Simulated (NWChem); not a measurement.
```json
[
 {"": "A", "SMILES": "NC[Si@H](F)Cl", "formula": "CH5ClFNSi", "geometry optimised at": "B3LYP/6-31G* (spherical d)"},
 {"": "B", "SMILES": "O=C1O[SiH2]O1", "formula": "CH2O3Si", "geometry optimised at": "PBE-D3(BJ)/def2-SVP"},
 {"": "C", "SMILES": "CCCN", "formula": "C3H9N", "geometry optimised at": "PBE0/def2-SVP"},
 {"": "D", "SMILES": "CCCCCl", "formula": "C4H9Cl", "geometry optimised at": "PBE0/def2-SVP"}
]
```

Question: Rank by dipole moment, lowest first, as NWChem gives it at B3LYP/6-31G*. Flexible species stand in one conformer each, which need not be the lowest.

Answer: C (1.30 D), A (1.77 D), D (2.09 D), B (4.70 D)
